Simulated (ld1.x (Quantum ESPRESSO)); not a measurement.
# Ytterbium: generating and testing a TM potential, part 2 of 2

Aim: build the potential from the settings below, then test how well it stands in for the atom: other configurations, scattering, ghost states and the plane-wave cutoff that it needs.

ld1.x (Quantum ESPRESSO) 7.5; PBE, scalar-relativistic. Step numbers count through all parts.

**3. Transferability test**

File Yb.test.in:

```
 &input
   title='Yb', zed=70., rel=1, dft='PBE', iswitch=2,
   config='[Xe] 4f14 5d0 6s2 6p0'
 /
 &test
   file_pseudo='Yb.UPF', nconf=8,
   configts(1)='4f14 5s2 5p6 5d0 6s2 6p0',
   configts(2)='4f14 5s2 5p6 5d0 6s1 6p0',
   configts(3)='4f14 5s2 5p6 5d0 6s0 6p0',
   configts(4)='4f13 5s2 5p6 5d0 6s0 6p0',
   configts(5)='4f14 5s2 5p5 5d0 6s2 6p0',
   configts(6)='4f14 5s2 5p6 5d0.5 6s1.5 6p0',
   configts(7)='4f12 5s2 5p6 5d0 6s0 6p0',
   configts(8)='4f14 5s2 5p6 5d0 6s0 6p1'
 /
```

Run with:

```bash
ld1.x < Yb.test.in > Yb.test.out
```

Yb.test.out, the pseudopotential blocks, each with the warnings that came before it:

```text
     Warning: n=4, l=3 expected 0 nodes, found 1
     ---------------------- Testing the pseudopotential ----------------------

     Yb
     scalar relativistic calculation

     atomic number is 70.00   valence charge is 24.00
     dft =PBE   lsd =0 sic =0 latt =0  beta=0.20 tr2=1.0E-14
     mesh =1269 r(mesh) =  99.63413 xmin = -7.00 dx = 0.01250

     n l     nl             e AE (Ry)        e PS (Ry)    De AE-PS (Ry)
     4 3     4F   1(14.00)       -0.22136       -0.22134       -0.00003
     1 0     5S   1( 2.00)       -4.03678       -4.03677       -0.00000
     2 1     5P   1( 6.00)       -2.01541       -2.01542        0.00000
     3 2     5D   1( 0.00)       -0.04894       -0.04894       -0.00000
     2 0     6S   1( 2.00)       -0.28800       -0.28066       -0.00733  !
     3 1     6P   1( 0.00)       -0.08127       -0.08322        0.00195

     eps = 7.4E-15  iter = 27

     Etot =  -28119.618122 Ry,  -14059.809061 Ha, -382586.894904 eV
     Etotps =  -598.963284 Ry,    -299.481642 Ha,   -8149.310635 eV

     Ekin =     578.594804 Ry,     289.297402 Ha,    7872.183344 eV
     Encl =    -997.279545 Ry,    -498.639773 Ha,  -13568.679448 eV
     Ehrt =     470.329000 Ry,     235.164500 Ha,    6399.152047 eV
     Ecxc =    -178.063660 Ry,     -89.031830 Ha,   -2422.679520 eV
     (Ecc =    -112.190197 Ry,     -56.095098 Ha,   -1526.425391 eV)
     Epseu=    -472.543883 Ry,    -236.271941 Ha,   -6429.287058 eV

     ---------------------- End of pseudopotential test ----------------------

     ---------------------- Testing the pseudopotential ----------------------

     Yb
     [...]
     n l     nl             e AE (Ry)        e PS (Ry)    De AE-PS (Ry)
     4 3     4F   1(14.00)       -0.71593       -0.71699        0.00107
     1 0     5S   1( 2.00)       -4.53711       -4.53657       -0.00054
     2 1     5P   1( 6.00)       -2.51482       -2.51475       -0.00007
     3 2     5D   1( 0.00)       -0.47471       -0.48405        0.00935  !
     2 0     6S   1( 1.00)       -0.68165       -0.68942        0.00777  !
     3 1     6P   1( 0.00)       -0.40642       -0.12193       -0.28450  !

     eps = 4.5E-15  iter = 14

     Etot =  -28119.138079 Ry,  -14059.569039 Ha, -382580.363581 eV
     Etotps =  -598.483344 Ry,    -299.241672 Ha,   -8142.780721 eV
     dEtot_ae =       0.480043 Ry
     dEtot_ps =       0.479940 Ry,   Delta E=       0.000104 Ry

     [...]
     ---------------------- End of pseudopotential test ----------------------

     ---------------------- Testing the pseudopotential ----------------------

     Yb
     [...]
     n l     nl             e AE (Ry)        e PS (Ry)    De AE-PS (Ry)
     4 3     4F   1(14.00)       -1.29606       -1.29281       -0.00325
     1 0     5S   1( 2.00)       -5.12455       -5.11701       -0.00755  !
     2 1     5P   1( 6.00)       -3.09810       -3.09274       -0.00536  !
     3 2     5D   1( 0.00)       -0.98342       -0.99729        0.01387  !
     2 0     6S   1( 0.00)       -1.12126       -1.14746        0.02620  !
     3 1     6P   1( 0.00)       -0.76823       -0.40154       -0.36669  !

     eps = 8.6E-15  iter = 18

     Etot =  -28118.238053 Ry,  -14059.119027 Ha, -382568.118113 eV
     Etotps =  -597.568156 Ry,    -298.784078 Ha,   -8130.328947 eV
     dEtot_ae =       1.380069 Ry
     dEtot_ps =       1.395128 Ry,   Delta E=      -0.015060 Ry

     [...]
     ---------------------- End of pseudopotential test ----------------------

     BEWARE! Errors in PS-KS equations
     ---------------------- Testing the pseudopotential ----------------------

     Yb
     [...]
     n l     nl             e AE (Ry)        e PS (Ry)    De AE-PS (Ry)
     4 3     4F   1(13.00)       -2.64555       -2.64665        0.00110
     1 0     5S   1( 2.00)       -6.30397       -6.30620        0.00223
     2 1     5P   1( 6.00)       -4.19685       -4.18392       -0.01293  !
     3 2     5D   1( 0.00)       -1.84198       -1.81848       -0.02350  !
     2 0     6S   1( 0.00)       -1.78208       -1.80122        0.01914  !
     3 1     6P   1( 0.00)       -1.32428       -1.41553        0.09125  !

     eps = 8.3E-15  iter = 14

     Etot =  -28116.284060 Ry,  -14058.142030 Ha, -382541.532677 eV
     Etotps =  -595.618915 Ry,    -297.809457 Ha,   -8103.808169 eV
     dEtot_ae =       3.334062 Ry
     dEtot_ps =       3.344370 Ry,   Delta E=      -0.010307 Ry

     [...]
     ---------------------- End of pseudopotential test ----------------------

     ---------------------- Testing the pseudopotential ----------------------

     Yb
     [...]
     n l     nl             e AE (Ry)        e PS (Ry)    De AE-PS (Ry)
     4 3     4F   1(14.00)       -1.10485       -1.10486        0.00002
     1 0     5S   1( 2.00)       -4.92390       -4.92655        0.00265
     2 1     5P   1( 5.00)       -2.86278       -2.87084        0.00805  !
     3 2     5D   1( 0.00)       -0.67359       -0.66974       -0.00385
     2 0     6S   1( 2.00)       -0.80129       -0.79224       -0.00905  !
     3 1     6P   1( 0.00)       -0.47919       -0.49551        0.01632  !

     eps = 4.5E-15  iter = 18

     Etot =  -28117.193437 Ry,  -14058.596719 Ha, -382553.905384 eV
     Etotps =  -596.531276 Ry,    -298.265638 Ha,   -8116.221484 eV
     dEtot_ae =       2.424685 Ry
     dEtot_ps =       2.432008 Ry,   Delta E=      -0.007323 Ry

     [...]
     ---------------------- End of pseudopotential test ----------------------

     BEWARE! Errors in PS-KS equations
     Warning: n=1, l=0 expected 0 nodes, found 1
     Warning: n=2, l=0 expected 1 nodes, found 0
     Warning: n=2, l=1 expected 0 nodes, found 1
     ---------------------- Testing the pseudopotential ----------------------

     Yb
     [...]
     n l     nl             e AE (Ry)        e PS (Ry)    De AE-PS (Ry)
     4 3     4F   1(14.00)       -0.21011       -0.06303       -0.14708  !
     1 0     5S   1( 2.00)       -4.02288       -1.22512       -2.79776  !
     2 1     5P   1( 6.00)       -2.00351       -0.60843       -1.39507  !
     3 2     5D   1( 0.50)       -0.04912       -0.04435       -0.00477
     2 0     6S   1( 1.50)       -0.28889       -0.35809        0.06920  !
     3 1     6P   1( 0.00)       -0.08650       -0.08650        0.00000

     eps = 8.2E-15  iter = 14

     Etot =  -28119.498494 Ry,  -14059.749247 Ha, -382585.267282 eV
     Etotps =  -119.732798 Ry,     -59.866399 Ha,   -1629.047705 eV
     dEtot_ae =       0.119628 Ry
     dEtot_ps =     479.230486 Ry,   Delta E=    -479.110858 Ry

     [...]
     ---------------------- End of pseudopotential test ----------------------

     ---------------------- Testing the pseudopotential ----------------------

     Yb
     [...]
     n l     nl             e AE (Ry)        e PS (Ry)    De AE-PS (Ry)
     4 3     4F   1(12.00)       -4.20091       -4.21132        0.01041  !
     1 0     5S   1( 2.00)       -7.60991       -7.63508        0.02518  !
     2 1     5P   1( 6.00)       -5.40993       -5.39341       -0.01652  !
     3 2     5D   1( 0.00)       -2.82914       -2.74650       -0.08264  !
     2 0     6S   1( 0.00)       -2.52617       -2.53322        0.00705  !
     3 1     6P   1( 0.00)       -1.97182       -2.08269        0.11087  !

     eps = 7.0E-15  iter = 11

     Etot =  -28112.872967 Ry,  -14056.436484 Ha, -382495.122397 eV
     Etotps =  -592.205102 Ry,    -296.102551 Ha,   -8057.360889 eV
     dEtot_ae =       6.745155 Ry
     dEtot_ps =       6.758182 Ry,   Delta E=      -0.013027 Ry

     [...]
     ---------------------- End of pseudopotential test ----------------------

     ---------------------- Testing the pseudopotential ----------------------

     Yb
     [...]
     n l     nl             e AE (Ry)        e PS (Ry)    De AE-PS (Ry)
     4 3     4F   1(14.00)       -0.82539       -0.80746       -0.01793  !
     1 0     5S   1( 2.00)       -4.65066       -4.62969       -0.02097  !
     2 1     5P   1( 6.00)       -2.62632       -2.60713       -0.01919  !
     3 2     5D   1( 0.00)       -0.55669       -0.55115       -0.00554  !
     2 0     6S   1( 0.00)       -0.74517       -0.74005       -0.00512  !
     3 1     6P   1( 1.00)       -0.46383       -0.47450        0.01067  !

     eps = 4.4E-15  iter = 18

     Etot =  -28118.859649 Ry,  -14059.429825 Ha, -382576.575353 eV
     Etotps =  -598.222309 Ry,    -299.111154 Ha,   -8139.229149 eV
     dEtot_ae =       0.758473 Ry
     dEtot_ps =       0.740976 Ry,   Delta E=       0.017497 Ry

     [...]
     ---------------------- End of pseudopotential test ----------------------
```

2 tests gave no usable energy difference (4f13 5s2 5p6 5d0 6s0 6p0; 4f14 5s2 5p6 5d0.5 6s1.5 6p0).

The tests as a table, with energies relative to 4f14 5s2 5p6 5d0 6s2 6p0.

```tsv
valence configuration	charge	ΔE all-electron (eV)	error AE − PS (meV)
4f14 5s2 5p6 5d0 6s1 6p0	+1	6.531	+1.4
4f14 5s2 5p6 5d0 6s0 6p0	+2	18.777	-205
4f14 5s2 5p5 5d0 6s2 6p0	+1	32.990	-100
4f12 5s2 5p6 5d0 6s0 6p0	+4	91.773	-177
4f14 5s2 5p6 5d0 6s0 6p1	+1	10.320	+238
```

**4. Does it scatter like the atom?**

Taken from the files of the generation run. The phase is arctan(r·u′/u) with u = r·R, unwrapped, with energies in Ry. A pole is an energy at which the radial function vanishes at the test radius. The pseudo phase is shifted by a multiple of π to meet the all-electron one at the reference energy. Levels narrower than the energy grid can be missing from the poles. The last column is the largest difference on the grid between −1 and +1 Ry.

| channel | radius (bohr) | reference (Ry) | poles AE | poles PS | window around the reference with phases within 0.05 rad (Ry) | largest difference near zero (rad) |
| --- | --- | --- | --- | --- | --- | --- |
| s | 3.84 | -4.04 | -4.03, 0.50, 4.45 | -4.03, 0.54, 4.59 | below -0.5 | 0.074 |
| p | 3.84 | -2.02 | -2.00, 1.32 | -2.00, 1.25 | below 0.0 | 0.057 |
| d | 3.84 | -0.05 | 0.26, 2.91 | 0.27, 3.21 | below 1.0 | 0.016 |
| f | 3.84 | -0.22 | -0.21, 2.13 | -0.21, 2.14 | below 3.2 | 0.001 |

Phases (rad) along the scan:

| E (Ry) | s AE | s PS | p AE | p PS |
| --- | --- | --- | --- | --- |
| -6.00 | 1.460 | 1.460 | 1.461 | 1.461 |
| -5.48 | 1.454 | 1.454 | 1.456 | 1.456 |
| -4.96 | 1.447 | 1.447 | 1.449 | 1.449 |
| -4.44 | 1.439 | 1.439 | 1.442 | 1.442 |
| -3.92 | -1.710 | -1.710 | 1.433 | 1.433 |
| -3.40 | -1.724 | -1.724 | 1.421 | 1.421 |
| -2.88 | -1.740 | -1.740 | 1.405 | 1.405 |
| -2.36 | -1.764 | -1.763 | 1.379 | 1.379 |
| -1.84 | -1.800 | -1.800 | -1.757 | -1.757 |
| -1.32 | -1.868 | -1.867 | -1.817 | -1.817 |
| -0.80 | -2.066 | -2.061 | -1.907 | -1.908 |
| -0.28 | -3.700 | -3.627 | -2.183 | -2.192 |
| 0.24 | -4.614 | -4.599 | -3.819 | -3.876 |
| 0.76 | -4.779 | -4.767 | -4.545 | -4.562 |
| 1.28 | -4.902 | -4.883 | -4.705 | -4.718 |
| 1.80 | -5.163 | -5.095 | -4.798 | -4.818 |
| 2.32 | -6.755 | -6.348 | -4.907 | -4.958 |
| 2.84 | -7.583 | -7.528 | -5.200 | -5.564 |
| 3.36 | -7.737 | -7.717 | -7.013 | -7.429 |
| 3.88 | -7.806 | -7.793 | -7.620 | -7.702 |
| 4.40 | -7.850 | -7.840 | -7.747 | -7.789 |
| 4.92 | -7.887 | -7.877 | -7.807 | -7.839 |

**5. Cutoff and ghost test in a Bessel basis**

A separate test, outside the generator: the pseudo-atom's Hamiltonian at the reference potential is diagonalised in spherical Bessel functions j_l(qr) that vanish at 20 bohr, with q² up to the cutoff.

All-electron valence levels (Ry): 5s -4.0368, 6s -0.2880, 5d -0.0489, 4f -0.2214, 5p -2.0154, 6p -0.0813. The lowest levels of each channel (Ry) by cutoff; the last column sums, over occupied levels, occupation times the distance from the level at 400 Ry. A positive value at high cutoff is not a bound level.

| cutoff (Ry) | s #1 | s #2 | d #1 | f #1 | p #1 | p #2 | Σ f·Δε (mRy) |
| --- | --- | --- | --- | --- | --- | --- | --- |
| 8 | -3.9584 | -0.2689 | -0.0264 | 0.0978 | -1.8153 | -0.0694 | 5841.4 |
| 15 | -3.9922 | -0.2734 | -0.0486 | 0.0978 | -2.0085 | -0.0826 | 4605.4 |
| 25 | -4.0328 | -0.2799 | -0.0489 | 0.0978 | -2.0118 | -0.0830 | 4491.4 |
| 40 | -4.0352 | -0.2803 | -0.0489 | 0.0978 | -2.0153 | -0.0832 | 4464.8 |
| 55 | -4.0367 | -0.2806 | -0.0489 | 0.0978 | -2.0153 | -0.0832 | 4460.6 |
| 90 | -4.0368 | -0.2807 | -0.0489 | 0.0978 | -2.0154 | -0.0832 | 4459.9 |
| 120 | -4.0368 | -0.2807 | -0.0489 | 0.0978 | -2.0154 | -0.0832 | 4459.8 |
| 180 | -4.0368 | -0.2807 | -0.0489 | 0.0978 | -2.0154 | -0.0832 | 4459.4 |
| 260 | -4.0368 | -0.2807 | -0.0489 | -0.1848 | -2.0154 | -0.0832 | 503.7 |
| 400 | -4.0368 | -0.2807 | -0.0489 | -0.2208 | -2.0154 | -0.0832 | 0.0 |

The sum stays within 10 mRy only somewhere over 300 Ry and within 1 mRy only somewhere over 300 Ry. The sum leaves out empty levels, which can need more. Ghost test: no level below the all-electron spectrum of its channel (s, d, f, p tested).

**6. What came out**

This closing draws on all 2 parts.

| quantity | value |
| --- | --- |
| cutoffs for 10 and 1 mRy, occupied levels | over 300 Ry and over 300 Ry |
| bound ghosts | none found |
| largest miss of a reference level | 100 meV (6s) |
| largest test error (AE − PS) | +238 meV, for 4f14 5s2 5p6 5d0 6s0 6p1 (2 tests unsolved) |
| largest phase difference near zero energy, channels read | 0.074 rad |

**Reading.** Already in the reference configuration the 6s level is off by 100 meV; it has no partial wave or projector of its own. By total energies transferability is poor: the largest error is 238 meV on 10.3 eV, for 4f14 5s2 5p6 5d0 6s0 6p1. Of the tests 2 gave no usable energy difference, which is a warning in itself. By its cutoff, over 300 Ry for the looser tolerance, it is very hard. The slowest occupied level is 4f: taken alone it needs over 300 Ry to come within 1 mRy, against 45 Ry for 5s. It is free of bound ghosts as far as tested. Of the channels read, s scatters worst near zero energy, by up to 0.07 rad. All of this concerns the isolated atom, not yet a solid.

Run time: the calculation behind this took 2.5 s (wall time) on one thread of Arm Neoverse V2. The machine was shared with other jobs, which can slow a run.
